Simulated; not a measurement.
# RbLi2: which structure is lowest, part 4 of 4

2 trial structures of RbLi2 are relaxed, then compared.

DFT PBE, scalar-relativistic, plane waves, PAW.

## 8. Full relaxation (candidate B)

input.yaml

```yaml
crystal:
  lattice:
    - [-2.1006750696, 2.1006750696, 6.7607114908]
    - [2.1006750696, -2.1006750696, 6.7607114908]
    - [2.1006750696, 2.1006750696, -6.7607114908]
  atoms:
    - { symbol: Rb, position: [0.0, 0.0, 0.0] }
    - { symbol: Li, position: [0.7198287081, 0.7198287081, 0.0] }
    - { symbol: Li, position: [0.2801712919, 0.2801712919, 0.0] }
basis:
  ecutwfc: 420
kpoints:
  mp_grid: { grid: [16, 16, 16] }
hamiltonian:
  xc: pbe
scf:
  occupations: { method: gaussian, width: 0.1 }
output:
  forces: true
  stress: true
  eigenvalues: true
relax:
  adjacent_minimum: "off"
  f_tol: 0.01
  max_steps: 80
  cell: { stress_tol: 0.05 }
```

Started as:

```
$ dft run input.yaml --threads 1 --pin off --max-ram 2560MiB --backend cpu --events-out ev --progress --plain --runs-dir out
```

Log:

```text
Warning: RAYON_NUM_THREADS=1 ignored (pool sized by the plan → 1); use --threads N
basis.fft_grid_basis auto: the FFT boxes are laid along the combinations [[1, 0, 1], [0, 1, 1], [0, 0, 1]] of the cell's own vectors, 4.201, 4.201 and 7.385 Å long. The dense box has 30×30×50 points. Along the cell's own vectors, as sized, it would have 50×50×50, 2.78 times as many. Of the 16 symmetry operations that the crystal satisfies within crystal.symmetry.tolerance (time reversal apart; of a slab, those that keep its plane) the dense box along the cell's own vectors carries 16, and the one as laid loses 12 of those. basis.fft_grid_basis: typed keeps the cell's own vectors: state it where this run's energies or levels are differenced outside the engine with another run's, or held beside a run that keeps those vectors.
Engine: dft, aarch64-unknown-linux-gnu
Pseudopotentials: kind: paw
Pseudopotential: Rb, paw, valence charge 9, recommended cutoff 420 eV (normal), Rb.paw
Pseudopotential: Li, paw, valence charge 3, recommended cutoff 420 eV (normal), Li.paw
Functional definition: PBE
  parameter kappa = 0.804
  parameter beta = 0.06672455060314922
  exchange = pbe_x(kappa = kappa, mu = beta*pi^2/3)
  correlation = pbe_c(beta = beta)
Crystal: 3 atoms, lattice volume = 119.336 Å³
Basis set: ecut = 420 eV, 2315 PW (Γ), FFT grids on a1+a3, a2+a3, a3, exchange–correlation on 60×60×100 points (8 copies of the dense FFT grid, shifted against one another)
Bands: 12, of which v1, the nominal top of the filled ones, is band 8 counted from 1 (7 counted from 0)
Symmetry: 16 space group operations
Space group: I4/mmm (ITA 139), of the structure as read, at distance tolerance 4.9e-5 Å
k-points: 349 of 4096
Non-local potential: Rb, projectors of the file, l = 0: 3, l = 1: 2, l = 2: 2
Non-local potential: Li, projectors of the file, l = 0: 3, l = 1: 2, l = 2: 1
PAW form: soft (Blöchl's): semilocal exchange-correlation on the pseudo side does not see the compensation charge
PAW one-centre angular grid: Rb, 110 points (default); XC on 64 Gauss nodes
PAW one-centre angular grid: Li, 110 points (default); XC on 64 Gauss nodes
Initial density: superposition of atomic densities (neutral atoms: chi_scale 0, normalization atom), corrected by the library's trained network
Initial wavefunctions: pseudopotential atomic-orbital guess
Functional: x = pbe(κ = 0.804, μ = 0.2195149727645171), c = pbe(β = 0.06672455060314922)
SCF iter   1: F=—  HF=-3676.275112 eV  |F-HF|=—  |Δ(HF+E_count)|=         —  Δρ=1.30e-3  dr2=1.82e-2  ethr=1.77e-3  ⟨swp⟩=6.2  Hψ=29041  notcnv=0
preconditioner: auto → Kerker (q_TF=auto, 1.931 Å⁻¹)  [metal: Δε(μ)=0.007 eV  Ē_g=3.182 eV  σ=0.100 eV  W_gap=0.04  n_scr=12 (ndim 8)  ℏωp=5.9 eV  f_vac=0.000  D(μ)=1.65/eV (n_scr^D=10)]
SCF iter   2: F=—  HF=-3676.273138 eV  |F-HF|=—  |Δ(HF+E_count)|=   1.97e-3  Δρ=9.15e-4  dr2=9.62e-3  ethr=1.21e-4  ⟨swp⟩=1.1  Hψ=7024  notcnv=0
SCF iter   3: F=—  HF=-3676.270943 eV  |F-HF|=—  |Δ(HF+E_count)|=   2.20e-3  Δρ=2.96e-4  dr2=8.50e-4  ethr=6.41e-5  ⟨swp⟩=1.6  Hψ=4372  notcnv=0
SCF iter   4: F=—  HF=-3676.270728 eV  |F-HF|=—  |Δ(HF+E_count)|=   2.15e-4  Δρ=1.11e-4  dr2=3.66e-5  ethr=5.67e-6  ⟨swp⟩=1.9  Hψ=4654  notcnv=0
SCF iter   5: F=—  HF=-3676.270722 eV  |F-HF|=—  |Δ(HF+E_count)|=   6.11e-6  Δρ=4.72e-5  dr2=2.17e-6  ethr=2.44e-7  ⟨swp⟩=2.4  Hψ=5838  notcnv=0
SCF iter   6: F=—  HF=-3676.270722 eV  |F-HF|=—  |Δ(HF+E_count)|=   4.15e-7  Δρ=1.31e-5  dr2=1.60e-7  ethr=1.45e-8  ⟨swp⟩=1.0  Hψ=4175  notcnv=0
SCF iter   7: F=-3676.270722 eV  HF=-3676.270722 eV  |F-HF|=2.31e-9  |Δ(HF+E_count)|=   1.75e-8  Δρ=1.44e-6  dr2=3.94e-9  ethr=6.67e-10  ⟨swp⟩=6.1  Hψ=19890  notcnv=0
SCF 1 converged in 7 iterations: F = -3676.270722 eV  dr2 = 3.94e-9
relax step   1: F+E_penalty+E_count = -3676.27072242 eV  Δ(F+E_penalty+E_count) = +0.000e0 eV  max|allowed force component| = 8.636e-3 eV/Å  Δτ_max = 0.0000 Å  P = +0.015 GPa  Ω = 119.336 Å³  (7 SCF iters, dr2 threshold 1.00e-7 eV, accepted)
Crystal: 3 atoms, lattice volume = 119.436 Å³
Basis set: ecut = 420 eV, 2307 PW (Γ), FFT grids on a1+a3, a2+a3, a3, exchange–correlation on 60×60×100 points (8 copies of the dense FFT grid, shifted against one another)
Initial density: handed on by an earlier stage of this run
Initial wavefunctions: those handed on with the density
iter 1 solved again at ethr=1.07e-6 eV; its pass at ethr=3.10e-3 eV (dr2=1.61e-4 eV) is discarded
SCF iter   1: F=—  HF=-3676.271813 eV  |F-HF|=—  |Δ(HF+E_count)|=         —  Δρ=1.03e-4  dr2=8.90e-5  ethr=1.07e-6  ⟨swp⟩=3.0  Hψ=33491  notcnv=0
preconditioner: auto → Kerker (q_TF=auto, 1.931 Å⁻¹)  [metal: Δε(μ)=0.004 eV  Ē_g=3.152 eV  σ=0.100 eV  W_gap=0.02  n_scr=12 (ndim 8)  ℏωp=5.9 eV  f_vac=0.000  D(μ)=1.71/eV (n_scr^D=10)]
SCF iter   2: F=—  HF=-3676.271797 eV  |F-HF|=—  |Δ(HF+E_count)|=   1.55e-5  Δρ=7.17e-5  dr2=4.79e-5  ethr=5.93e-7  ⟨swp⟩=1.0  Hψ=4188  notcnv=0
SCF iter   3: F=—  HF=-3676.271786 eV  |F-HF|=—  |Δ(HF+E_count)|=   1.10e-5  Δρ=1.90e-5  dr2=3.43e-6  ethr=3.20e-7  ⟨swp⟩=1.6  Hψ=4418  notcnv=0
SCF iter   4: F=-3676.271785 eV  HF=-3676.271785 eV  |F-HF|=7.27e-9  |Δ(HF+E_count)|=   1.09e-6  Δρ=6.09e-6  dr2=9.98e-8  ethr=9.27e-10  ⟨swp⟩=5.0  Hψ=21334  notcnv=0
SCF 2 converged in 4 iterations: F = -3676.271785 eV  dr2 = 9.98e-8
relax step   2: F+E_penalty+E_count = -3676.27178533 eV  Δ(F+E_penalty+E_count) = -1.063e-3 eV  max|allowed force component| = 3.998e-3 eV/Å  Δτ_max = 0.0061 Å  P = +0.007 GPa  Ω = 119.436 Å³  energy of the carried Pulay correction = -8.573e-7 eV  (4 SCF iters, dr2 threshold 1.39e-7 eV, accepted)
Crystal: 3 atoms, lattice volume = 119.681 Å³
iter 1 solved again at ethr=2.80e-6 eV; its pass at ethr=3.10e-3 eV (dr2=4.21e-4 eV) is discarded
SCF iter   1: F=—  HF=-3676.273118 eV  |F-HF|=—  |Δ(HF+E_count)|=         —  Δρ=2.15e-4  dr2=4.15e-4  ethr=2.80e-6  ⟨swp⟩=2.6  Hψ=35412  notcnv=0
preconditioner: auto → Kerker (q_TF=auto, 1.930 Å⁻¹)  [metal: Δε(μ)=0.005 eV  Ē_g=3.149 eV  σ=0.100 eV  W_gap=0.03  n_scr=12 (ndim 8)  ℏωp=5.9 eV  f_vac=0.000  D(μ)=1.70/eV (n_scr^D=10)]
SCF iter   2: F=—  HF=-3676.273077 eV  |F-HF|=—  |Δ(HF+E_count)|=   4.01e-5  Δρ=1.51e-4  dr2=2.21e-4  ethr=2.77e-6  ⟨swp⟩=1.0  Hψ=4188  notcnv=0
SCF iter   3: F=—  HF=-3676.273027 eV  |F-HF|=—  |Δ(HF+E_count)|=   5.00e-5  Δρ=4.03e-5  dr2=1.54e-5  ethr=1.47e-6  ⟨swp⟩=1.6  Hψ=4410  notcnv=0
SCF iter   4: F=—  HF=-3676.273017 eV  |F-HF|=—  |Δ(HF+E_count)|=   1.03e-5  Δρ=1.26e-5  dr2=4.36e-7  ethr=1.02e-7  ⟨swp⟩=1.6  Hψ=4444  notcnv=0
SCF iter   5: F=-3676.273017 eV  HF=-3676.273017 eV  |F-HF|=1.77e-9  |Δ(HF+E_count)|=   3.28e-8  Δρ=3.89e-6  dr2=4.47e-8  ethr=4.87e-10  ⟨swp⟩=6.3  Hψ=20536  notcnv=0
SCF 3 converged in 5 iterations: F = -3676.273017 eV  dr2 = 4.47e-8
relax step   3: F+E_penalty+E_count = -3676.27301713 eV  Δ(F+E_penalty+E_count) = -1.232e-3 eV  max|allowed force component| = 2.995e-5 eV/Å  Δτ_max = 0.0078 Å  P = -0.009 GPa  Ω = 119.681 Å³  energy of the carried Pulay correction = -3.112e-6 eV  (5 SCF iters, dr2 threshold 7.30e-8 eV, accepted)
Basis set: ecut = 420 eV, 2315 PW (Γ), FFT grids on a1+a3, a2+a3, a3, exchange–correlation on 60×60×108 points (8 copies of the dense FFT grid, shifted against one another)
Initial wavefunctions: pseudopotential atomic-orbital guess (no wavefunctions were taken with the density)
iter 1 solved again at ethr=2.09e-7 eV; its pass at ethr=3.10e-3 eV (dr2=3.14e-5 eV) is discarded
SCF iter   1: F=—  HF=-3676.273004 eV  |F-HF|=—  |Δ(HF+E_count)|=         —  Δρ=2.98e-5  dr2=8.28e-8  ethr=2.09e-7  ⟨swp⟩=3.2  Hψ=41657  notcnv=0
preconditioner: auto → Kerker (q_TF=auto, 1.930 Å⁻¹)  [metal: Δε(μ)=0.004 eV  Ē_g=3.153 eV  σ=0.100 eV  W_gap=0.02  n_scr=12 (ndim 8)  ℏωp=5.9 eV  f_vac=0.000  D(μ)=1.70/eV (n_scr^D=10)]
SCF iter   2: F=—  HF=-3676.273014 eV  |F-HF|=—  |Δ(HF+E_count)|=   1.02e-5  Δρ=1.51e-5  dr2=3.09e-8  ethr=5.52e-10  ⟨swp⟩=2.2  Hψ=7063  notcnv=0
SCF iter   3: F=—  HF=-3676.273020 eV  |F-HF|=—  |Δ(HF+E_count)|=   5.25e-6  Δρ=1.47e-6  dr2=5.84e-9  ethr=2.06e-10  ⟨swp⟩=2.0  Hψ=6821  notcnv=0
SCF iter   4: F=—  HF=-3676.273020 eV  |F-HF|=—  |Δ(HF+E_count)|=   4.69e-8  Δρ=1.59e-6  dr2=1.49e-9  ethr=3.90e-11  ⟨swp⟩=1.0  Hψ=4188  notcnv=0
SCF iter   5: F=—  HF=-3676.273020 eV  |F-HF|=—  |Δ(HF+E_count)|=   4.83e-8  Δρ=1.11e-7  dr2=6.95e-11  ethr=9.94e-12  ⟨swp⟩=2.0  Hψ=5072  notcnv=0
SCF iter   6: F=-3676.273020 eV  HF=-3676.273020 eV  |F-HF|=8.64e-12  |Δ(HF+E_count)|=  6.00e-11  Δρ=5.52e-8  dr2=1.37e-11  ethr=1.00e-12  ⟨swp⟩=6.0  Hψ=16523  notcnv=0
SCF 4 converged in 6 iterations: F = -3676.273020 eV  dr2 = 1.37e-11
relax step   4: F+E_penalty+E_count = -3676.27301957 eV  Δ(F+E_penalty+E_count) = -2.441e-6 eV  max|allowed force component| = 2.416e-5 eV/Å  Δτ_max = 0.0000 Å  P = -0.009 GPa  Ω = 119.681 Å³  stress off target by 1.38e-2 GPa  SCF on the basis re-selected at this cell (its energy is not comparable with the rows above)  (6 SCF iters)
basis re-selected at this cell: Δ(F+E_penalty+E_count) = -2.441e-6 eV, ΔP = +0.000 GPa vs the last step (what re-selecting the basis moved, of the pressure what is left beyond the Pulay correction that the steps carried, after the strain that the cell walked since its last selection, with what the two solves' SCF thresholds leave and, on support functions, any second-order correction that the steps lacked; it is no measure of the basis error at this ecutwfc). The dense FFT grid was sized anew with the basis: this SCF ran on 30×30×54 points, the steps before it on 30×30×50, so part of this shift can come from that change (see relax.cell in the input reference). This SCF's stress stands 1.38e-2 GPa from its target on what of the cell is left free (relax.cell.stress_tol is 5.00e-2 GPa) and its largest allowed force component is 2.42e-5 eV/Å (relax.f_tol is 1.00e-2 eV/Å): within both
SCF converged after 6 iterations
Free energy (F): -3676.273020 eV
Harris-Foulkes:  -3676.273020 eV  (|F-HF|=8.64e-12)
Internal energy: -3676.264514 eV  (E = F + TS)
E sigma→0 (E₀):  -3676.268767 eV
Entropy (-TS):   -0.008505 eV (-2.835 meV/atom)
Fermi energy:    1.964214 eV
--- Per-component energies (eV) ---
  E_band       = -295.445237
  E_kinetic    = 232.685123
  E_local      = -938.428480  (includes V_loc(G=0)·N_el)
  E_nonlocal   = 107.033176
  E_hartree    = 263.096842
  E_xc         = -149.104474
  E_vxc        = -160.715510  (∫ρ·V_xc dr)
  E_paw        = -2659.999962  (= ΣΔE_a)
  E_vpaw       = -62.213280  (= ΣTr[D̂ρ^β])
  E_aug_tail   = 0.000024  (compensation charges beyond the density's cutoff)
  E_ewald      = -531.546765
  E_smearing   = -0.008505  (= −TS)
  E_closure    = -0.000000  (closes the sum)
  Σ components = -3676.273020   (vs F -3676.273020, Δ=0.00e0)
--- Forces (eV/Å), atoms counted from 1 ---
  atom   1  Rb    -0.00000000     0.00000000     0.00000000
  atom   2  Li     0.00000000     0.00000000     0.00002416
  atom   3  Li    -0.00000000     0.00000000    -0.00002416
  max |Σ_I F_I| component: 5.96e-19 eV/Å
--- Stress (GPa, compression-positive) ---
       -0.013777       0.000000       0.000000
        0.000000      -0.013777       0.000000
        0.000000      -0.000000       0.001092
  P = ⅓ Tr σ = -0.0088 GPa (-0.088 kbar)
--- Band table (eV; the first three rows and the last of 349) ---
  k-point 0: bands = ["-45.2581", "-45.2472", "-26.5686", "-10.6283", "-10.5693", "-10.5693", "-0.8270", "2.1707", "2.2275", "4.9106", "5.4141", "5.4141"]
  k-point 1: bands = ["-45.2579", "-45.2474", "-26.5674", "-10.6253", "-10.5813", "-10.5795", "-0.7597", "2.2078", "2.3095", "4.9352", "5.0556", "5.3337"]
  k-point 2: bands = ["-45.2573", "-45.2480", "-26.5638", "-10.6169", "-10.6143", "-10.6082", "-0.5622", "2.3209", "2.5450", "4.3921", "5.0036", "5.1419"]
  k-point 348: bands = ["-45.2581", "-45.2472", "-26.5686", "-10.6301", "-10.5694", "-10.5694", "-0.1726", "0.2509", "4.2440", "4.8096", "5.6885", "5.6885"]
--- Relaxed structure (3 steps of the walk, 3 accepted, 1 SCFs on fresh bases) ---
  F+E_penalty+E_count = -3676.27301957 eV   max|allowed force component| = 2.416e-5 eV/Å   (the final SCF, on the basis selected at the relaxed cell)
  cell:  # Å, volume = 119.6809 Å³
    - [-2.084907602507599, 2.084907602507599, 6.883213415229527]
    - [2.084907602507599, -2.084907602507599, 6.883213415229527]
    - [2.084907602507599, 2.084907602507599, -6.883213415229527]
  atoms:
    - { symbol: Rb, position: [4.2764815466967376e-20, 4.276481546696775e-20, 3.483418642918518e-34] }
    - { symbol: Li, position: [0.7188038203292276, 0.7188038203292276, -5.026124391297268e-34] }
    - { symbol: Li, position: [0.2811961796707723, 0.2811961796707723, -2.8970328546246752e-34] }
```

Wall time 2.2 min (1 thread of Arm Neoverse V1, shared host); peak memory 0.7 GiB.

The steps of the relaxation:

| step | E - E(step 1) (eV/cell) | largest force component (eV/Å) | pressure (GPa) | volume (Å³) |
| --- | --- | --- | --- | --- |
| 1 | 0.0000 | 0.0086 | 0.01 | 119.34 |
| 2 | -0.0011 | 0.0040 | 0.01 | 119.44 |
| 3 | -0.0023 | 0.0000 | -0.01 | 119.68 |
| 4 | -0.0023 | 0.0000 | -0.01 | 119.68 |

Step 1 is the start. Step 4 repeats the geometry before it on a plane-wave basis chosen anew for that cell, so its energy need not be comparable with the rows above.

Lengths and angles in the start's conventional setting:

|  | before | after | change |
| --- | --- | --- | --- |
| a (Å) | 4.201 | 4.170 | -0.8 % |
| b (Å) | 4.201 | 4.170 | -0.8 % |
| c (Å) | 13.521 | 13.766 | +1.8 % |
| volume (Å³/atom) | 39.78 | 39.89 | +0.3 % |
| shortest distance (Å) | 3.081 | 3.071 | -0.3 % |
| space group (0.01 Å) | I4/mmm | I4/mmm | same |

The run keeps the 16 symmetry operations of the start, so it could not have lowered the symmetry.

## 9. A further run, with the input changed

input.yaml

```yaml
crystal:
  lattice:
    - [-2.0849076025, 2.0849076025, 6.8832134152]
    - [2.0849076025, -2.0849076025, 6.8832134152]
    - [2.0849076025, 2.0849076025, -6.8832134152]
  atoms:
    - { symbol: Xx, position: [0.0, 0.0, 0.0] }
    - { symbol: Li, position: [0.7188038203, 0.7188038203, 0.0] }
    - { symbol: Li, position: [0.2811961797, 0.2811961797, 0.0] }
basis:
  ecutwfc: 420
kpoints:
  mp_grid: { grid: [16, 16, 16] }
hamiltonian:
  xc: pbe
scf:
  occupations: { method: gaussian, width: 0.1 }
  max_iter: 50
output:
  forces: true
  eigenvalues: true
  stress: true
```

Started as:

```
$ dft run input.yaml --threads 1 --pin off --max-ram 2560MiB --backend cpu --events-out ev --progress --plain --runs-dir out
```

Log:

```text
Error: YAML parse error: error: line 7 column 17: `Xx` is not an element symbol (H … Og, case-exact)
 --> <input>:7:17
  |
5 |     - [2.0849076025, 2.0849076025, -6.8832134152]
6 |   atoms:
7 |     - { symbol: Xx, position: [0.0, 0.0, 0.0] }
  |                 ^ `Xx` is not an element symbol (H … Og, case-exact)
8 |     - { symbol: Li, position: [0.7188038203, 0.7188038203, 0.0] }
9 |     - { symbol: Li, position: [0.2811961797, 0.2811961797, 0.0] }
  |
```

It took 0.03 s on 1 thread of Arm Neoverse V1, shared host; peak memory 0.016 GiB.

## 10. Why it ended so

Nothing was computed: the input was turned down at the start. The line that matters: «line 7 column 17: `Xx` is not an element symbol (H … Og, case-exact)»

The element symbol can't be resolved, so no basis or potential can be found for that atom.

Remedy: mend the symbol.

## 11. Ranking

The summary covers parts 1 to 4.

Formation energies count from the elements, computed with the same settings in runs not shown here.

| candidate | start | space group at the end | atoms | volume (Å³/atom) | energy above the lowest (meV/atom) | gap on the mesh (eV) | formation energy (eV/atom) |
| --- | --- | --- | --- | --- | --- | --- | --- |
| A | cubic Laves (C15) type (Fd-3m, No. 227) | Fd-3m | 6 | 38.76 | 0.0 | 0.00 | +0.133 |
| B | MoSi2 (C11b) type (I4/mmm, No. 139) | I4/mmm | 3 | 39.89 | 18.4 | 0.00 | +0.151 |

In words: A (Fd-3m) is lowest, 18 meV/atom under B. The ranking holds among these candidates alone. The lowest formation energy here, +0.13 eV/atom, is positive, so the elements lie lower than the structures tried; another structure of the compound can lie lower.
